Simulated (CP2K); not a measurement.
# Be2Se2 ((BeSe)2 ring): GFN1-xTB

Aim: the energy difference between two shapes of Be2Se2 ((BeSe)2 ring) at GFN1-xTB, from 2 runs. 

Program for the calculation: CP2K 2026.2.

1 further run of the same task is left out (set aside as unsound or not needed).

## 1. Starting point

The species is Be2Se2 (4 atoms), meant as a singlet with charge 0. The shape comes from GFN2-xTB, which is rough for such elements, and wasn't checked as a minimum.

Bond lengths: Be1–Se2 2.080 Å, Se2–Be3 2.077 Å, Be1–Se4 2.077 Å, Be3–Se4 2.080 Å. Angles: Be1–Se2–Be3 58.0°, Se2–Be1–Se4 122.0°, Se2–Be3–Se4 122.0°, Be1–Se4–Be3 58.0°.

## 2. Energy and gradient at GFN1-xTB

qs.inp reads:

```
&GLOBAL
 PROJECT_NAME qs
 RUN_TYPE ENERGY_FORCE
 PRINT_LEVEL MEDIUM
&END GLOBAL
&FORCE_EVAL
 METHOD Quickstep
 &DFT
  &QS
   METHOD XTB
   EPS_DEFAULT 1.0E-10
   &XTB
    GFN_TYPE 1
    CHECK_ATOMIC_CHARGES F
   &END XTB
  &END QS
  &POISSON
   PERIODIC NONE
   POISSON_SOLVER ANALYTIC
  &END POISSON
  &SCF
   SCF_GUESS ATOMIC
   EPS_SCF 1.0E-07
   MAX_SCF 80
   &DIAGONALIZATION
    ALGORITHM STANDARD
   &END DIAGONALIZATION
   &MIXING
    METHOD BROYDEN_MIXING
    ALPHA 0.3
    NBUFFER 8
   &END MIXING
  &END SCF
  &PRINT
   &MOMENTS
    PERIODIC F
    REFERENCE COM
    MAX_MOMENT 1
   &END MOMENTS
   &MO ON
    ENERGIES T
    OCCUPATION_NUMBERS T
    NDIGITS 6
    &EACH
     QS_SCF 0
    &END EACH
    ADD_LAST NUMERIC
   &END MO
   &HIRSHFELD OFF
   &END HIRSHFELD
  &END PRINT
 &END DFT
 &SUBSYS
  &CELL
   ABC 17.8 17.6 18.7
   PERIODIC NONE
  &END CELL
  &COORD
   Be    -0.642760    -0.411350     0.658320
   Se     0.892840     0.800440     1.366570
   Be     0.642200     0.411540    -0.658120
   Se    -0.892280    -0.800640    -1.366780
  &END COORD
  &TOPOLOGY
   &CENTER_COORDINATES
   &END CENTER_COORDINATES
  &END TOPOLOGY
 &END SUBSYS
 &PRINT
  &FORCES ON
  &END FORCES
 &END PRINT
&END FORCE_EVAL
```

On the command line:

```console
OMP_NUM_THREADS=1 cp2k.psmp -i qs.inp > qs.out 2>&1
```

Standard output, shortened:

```text
CP2K| version string:                                       CP2K version 2026.2
[...]
 GLOBAL| Method name                                                        CP2K
[...]
 GLOBAL| Run type                                                   ENERGY_FORCE
[...]
                             - Atoms:                                          4
[...]
                             - Spherical basis functions:                     26
[...]
 Number of electrons:                                                         16
[...]
     1 NoMix/Diag. 0.30E+00    0.0     1.10633223        -8.1640326542 -8.16E+00
[...]
    22 Broy./Diag. 0.30E+00    0.0     0.00000005        -8.2482135650  3.39E-08
  *** SCF run converged in    22 steps ***
[...]
 TB_DIPOLE| Moment [Debye]         -0.00179936       0.00034532       0.00077304
 TB_DIPOLE| Derivative [a.u.]       0.00000000       0.00000000       0.00000000
[...]
 ENERGY| Total FORCE_EVAL ( QS ) energy [hartree]             -8.248213566514533
 FORCES| Atomic forces [hartree/bohr]
 FORCES|   Atom     x               y               z               |f|
 FORCES|      1 -6.14308640E-03 -3.90161119E-03  6.68758297E-03   9.88351387E-03
 FORCES|      2  5.75161002E-03  5.20021643E-03  9.15034642E-03   1.19938363E-02
 FORCES|      3  6.21255096E-03  3.93527148E-03 -6.72525335E-03   9.96549967E-03
 FORCES|      4 -5.82107458E-03 -5.23387671E-03 -9.11267604E-03   1.20132943E-02
 FORCES| Sum    -7.80625564E-18  4.33680869E-18  6.93889390E-18
 FORCES| Total atomic force                                       1.13090135E-17
[...]
```

Wall time 0.24 s (1 thread of Arm Neoverse V2, shared host).

## 3. The distorted shape

gas.inp reads:

```
&GLOBAL
 PROJECT gas
 RUN_TYPE ENERGY_FORCE
 PRINT_LEVEL MEDIUM
&END GLOBAL

&FORCE_EVAL
 METHOD Quickstep
 &DFT
  CHARGE 0
  MULTIPLICITY 1
  ! Quickstep
  &QS
   METHOD XTB
   EPS_DEFAULT 1.0E-10
   &XTB
    GFN_TYPE 1
    CHECK_ATOMIC_CHARGES F
   &END XTB
  &END QS
  ! no periodic images
  &POISSON
   PERIODIC NONE
   POISSON_SOLVER ANALYTIC
  &END POISSON
  &SCF
   SCF_GUESS ATOMIC
   EPS_SCF 1.0E-07
   MAX_SCF 80
   &DIAGONALIZATION
    ALGORITHM STANDARD
   &END DIAGONALIZATION
   &MIXING
    METHOD BROYDEN_MIXING
    ALPHA 0.3
    NBUFFER 8
   &END MIXING
  &END SCF
  ! extra output
  &PRINT
   &MOMENTS
    PERIODIC F
    REFERENCE COM
    MAX_MOMENT 1
   &END MOMENTS
   &MO ON
    ENERGIES T
    OCCUPATION_NUMBERS T
    NDIGITS 6
    &EACH
     QS_SCF 0
    &END EACH
    ADD_LAST NUMERIC
   &END MO
   &HIRSHFELD OFF
   &END HIRSHFELD
  &END PRINT
 &END DFT
 &SUBSYS
  &CELL
   ABC [angstrom] 18.1 17.6 18.7
   PERIODIC NONE
  &END CELL
  &COORD
   Be    -0.642760    -0.411350     0.658320
   Se     0.892840     0.800440     1.366570
   Be     1.179240     0.835781    -0.410102
   Se    -0.892280    -0.800640    -1.366780
  &END COORD
  &TOPOLOGY
   &CENTER_COORDINATES
   &END CENTER_COORDINATES
  &END TOPOLOGY
 &END SUBSYS
 &PRINT
  &FORCES ON
  &END FORCES
 &END PRINT
&END FORCE_EVAL
```

On the command line:

```console
OMP_NUM_THREADS=1 cp2k.psmp -i gas.inp -o gas.out
```

Standard output, shortened:

```text
CP2K| version string:                                       CP2K version 2026.2
[...]
 GLOBAL| Method name                                                        CP2K
[...]
 GLOBAL| Run type                                                   ENERGY_FORCE
[...]
                             - Atoms:                                          4
[...]
                             - Spherical basis functions:                     26
[...]
 Number of electrons:                                                         16
[...]
     1 NoMix/Diag. 0.30E+00    0.0     1.56662328        -8.0786646748 -8.08E+00
[...]
    63 Broy./Diag. 0.30E+00    0.0     0.00000002        -8.1937838138  8.74E-08
  *** SCF run converged in    63 steps ***
[...]
 TB_DIPOLE| Moment [Debye]          0.85123176       0.68772449       0.53049644
 TB_DIPOLE| Derivative [a.u.]       0.00000000       0.00000000       0.00000000
[...]
 ENERGY| Total FORCE_EVAL ( QS ) energy [hartree]             -8.193783799963308
 FORCES| Atomic forces [hartree/bohr]
 FORCES|   Atom     x               y               z               |f|
 FORCES|      1 -4.49185779E-03 -6.25504035E-03 -2.89722447E-02   2.99782134E-02
 FORCES|      2 -9.96899085E-04  1.28119592E-02  1.35526358E-01   1.36134249E-01
 FORCES|      3 -7.00877463E-03 -1.74384913E-02 -1.22242669E-01   1.23678995E-01
 FORCES|      4  1.24975315E-02  1.08815724E-02  1.56885556E-02   2.28194586E-02
 FORCES| Sum    -2.42861287E-17  1.90819582E-17  4.16333634E-17
 FORCES| Total atomic force                                       5.18389248E-17
[...]
```

Run time: 0.28 s. Hardware: 1 thread of Arm Neoverse V2, shared host.

## 4. Results

At GFN1-xTB:

| quantity | value |
| --- | --- |
| first shape: total energy | -8.24821 Eh |
| first shape: dipole moment (from atomic charges alone) | 0.00 D |
| first shape: HOMO energy | -8.85 eV |
| first shape: dispersion energy | -4.88 kJ/mol |
| first shape: largest force on an atom | 0.618 eV/Å |
| distorted shape: total energy | -8.19378 Eh |
| distorted shape: dipole moment (from atomic charges alone) | 1.22 D |
| distorted shape: HOMO energy | -8.80 eV |
| distorted shape: dispersion energy | -4.90 kJ/mol |
| distorted shape: largest force on an atom | 7.000 eV/Å |
| energy change with the atoms displaced | 1.481 eV |

What this shows: With the atoms displaced the energy rises by 1.48 eV (143 kJ/mol). The first shape isn't relaxed at this level, so the change isn't measured from a minimum. The largest force (first shape) is 0.62 eV/Å: the shape isn't a stationary point for this species at this level. The dipole (distorted shape) comes from point charges on the atoms alone, without atomic dipoles, so it is partial.
